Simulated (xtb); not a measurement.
# GFN1-xTB run of BSiH4SF (SMILES FB([SiH3])S)

Aim: a structure relaxation of BSiH4SF. 

Program for the calculation: xtb 6.7.1.

### 1 The molecule

BSiH4SF: 8 atoms, total charge 0, spin state singlet. SMILES: `FB([SiH3])S`. All atoms were displaced at random from a relaxed shape. The run starts from this shape.

Bond lengths: F1–B2 1.444 Å, B2–Si3 2.043 Å, B2–S4 1.627 Å, Si3–H5 1.447 Å, Si3–H6 1.444 Å, Si3–H7 1.367 Å, S4–H8 1.386 Å. Angles: F1–B2–Si3 116.0°, F1–B2–S4 115.2°, Si3–B2–S4 128.8°, B2–Si3–H5 110.1°, B2–Si3–H6 108.5°, B2–Si3–H7 110.1°, B2–S4–H8 101.9°, H5–Si3–H6 105.9°, H5–Si3–H7 109.5°, H6–Si3–H7 112.8°.

### 2 A geometry optimisation at GFN1-xTB

xcontrol

```
$chrg 0
$spin 0
$opt
   engine=rf
$end
```

start.xyz

```xyz
8
BFH4SSi
F     -0.45249    -0.92320     1.66298
B     -0.34909    -0.61805     0.25575
Si     0.61655     1.11948    -0.21677
S     -1.01601    -1.71764    -0.74160
H      0.61950     1.31225    -1.65128
H     -0.13538     2.22505     0.32870
H      1.90404     1.07907     0.23960
H     -1.47426    -2.67344     0.15077
```

Command:

```console
$ xtb start.xyz -I xcontrol -o tight --gfn 1 > xtb.out 2> xtb.err
```

Log:

```text
* xtb version 6.7.1
[...]
          :  # basis functions                  36          :
[...]
          :  # electrons                        24          :
[...]
          :  Hamiltonian                  GFN1-xTB          :
[...]
          :  net charge                          0          :
          :  unpaired electrons                  0          :
[...]
   *** convergence criteria satisfied after 11 iterations ***
[...]
   *** GEOMETRY OPTIMIZATION CONVERGED AFTER 11 ITERATIONS ***
[...]
   *** convergence criteria satisfied after 3 iterations ***
[...]
         ::                     SUMMARY                     ::
         :::::::::::::::::::::::::::::::::::::::::::::::::::::
         :: total energy             -14.328542188141 Eh    ::
         :: gradient norm              0.000077741110 Eh/a0 ::
         :: HOMO-LUMO gap              3.859097938407 eV    ::
         ::.................................................::
         :: SCC energy               -14.406246916181 Eh    ::
         :: -> electrostatic           0.028918739724 Eh    ::
         :: repulsion energy           0.080161183036 Eh    ::
         :: dispersion energy         -0.002456454996 Eh    ::
         :: halogen bond corr.         0.000000000000 Eh    ::
         :: add. restraining           0.000000000000 Eh    ::
         :: total charge               0.000000000000 e     ::
         :::::::::::::::::::::::::::::::::::::::::::::::::::::
[...]
        12        2.0000           -0.4323613             -11.7652 (HOMO)
        13                         -0.2905421              -7.9061 (LUMO)
[...]
     #   Z sym  total        # sym  WBO       # sym  WBO       # sym  WBO
 ---------------------------------------------------------------------------
     1   9 F    1.106 --     2 B    0.971
     2   5 B    3.234 --     4 S    1.241     1 F    0.971     3 Si   0.943
     3  14 Si   3.913 --     2 B    0.943     5 H    0.934     7 H    0.931
                             6 H    0.931
     4  16 S    2.359 --     2 B    1.241     8 H    0.953
     5   1 H    0.988 --     3 Si   0.934
     6   1 H    0.989 --     3 Si   0.931
     7   1 H    0.989 --     3 Si   0.931
     8   1 H    0.984 --     4 S    0.953
 ---------------------------------------------------------------------------
[...]
          | TOTAL ENERGY              -14.328542188141 Eh   |
          | GRADIENT NORM               0.000077741110 Eh/α |
          | HOMO-LUMO GAP               3.859097938407 eV   |
           -------------------------------------------------
[...]
```

Standard error:

```text
normal termination of xtb
```

It also wrote xtbopt.xyz:

```text
8
 energy: -14.328542188141 gnorm: 0.000077741110 xtb: 6.7.1
F           -0.44814169874868       -0.90701464987067        1.64985519271087
B           -0.33642542456800       -0.59767459683100        0.32391064460563
Si           0.56743109877669        1.08959895483455       -0.20580363444034
S           -1.04171810036759       -1.79102888127338       -0.79008307694822
H            0.59081564017027        1.25284298952950       -1.65509209392222
H           -0.08964808368098        2.26805434632062        0.34638542789558
H            1.95016531936159        1.14629869115412        0.25246251324106
H           -1.47961875094330       -2.65755685386373        0.10651502685764
```

Wall time 0.22 s (1 thread of Intel Xeon at 2.70GHz, shared host).

Steps, from the record of the run:

```tsv
step	energy from the first frame kept (eV)
0	0.0000
1	-0.4293
2	-0.5449
3	-0.5560
4	-0.5573
5	-0.5577
6	-0.5580
7	-0.5581
8	-0.5583
9	-0.5584
10	-0.5584
```

After the run. Bond lengths: F1–B2 1.366 Å, B2–Si3 1.986 Å, B2–S4 1.778 Å, Si3–H5 1.459 Å, Si3–H6 1.458 Å, Si3–H7 1.458 Å, S4–H8 1.322 Å. Angles: F1–B2–Si3 119.2°, F1–B2–S4 115.1°, Si3–B2–S4 125.7°, B2–Si3–H5 111.6°, B2–Si3–H6 112.4°, B2–Si3–H7 112.4°, B2–S4–H8 98.4°, H5–Si3–H6 107.0°, H5–Si3–H7 107.0°, H6–Si3–H7 106.1°.

### 3 What came out

At GFN1-xTB:

| quantity | value |
| --- | --- |
| total energy at the end | -14.32854 Eh |
| dipole moment | 1.47 D |
| HOMO energy | -11.77 eV |
| LUMO energy | -7.91 eV |
| HOMO–LUMO gap | 3.86 eV |
| dispersion energy | -6.45 kJ/mol |

At the final geometry: Bond lengths: F1–B2 1.366 Å, B2–Si3 1.986 Å, B2–S4 1.778 Å, Si3–H5 1.459 Å, Si3–H6 1.458 Å, Si3–H7 1.458 Å, S4–H8 1.322 Å. Angles: F1–B2–Si3 119.2°, F1–B2–S4 115.1°, Si3–B2–S4 125.7°, B2–Si3–H5 111.6°, B2–Si3–H6 112.4°, B2–Si3–H7 112.4°, B2–S4–H8 98.4°, H5–Si3–H6 107.0°, H5–Si3–H7 107.0°, H6–Si3–H7 106.1°. The optimisation took 11 steps and changed the energy by -0.558 eV. Mulliken charges run from -0.31 on F1 to +0.35 on B2.
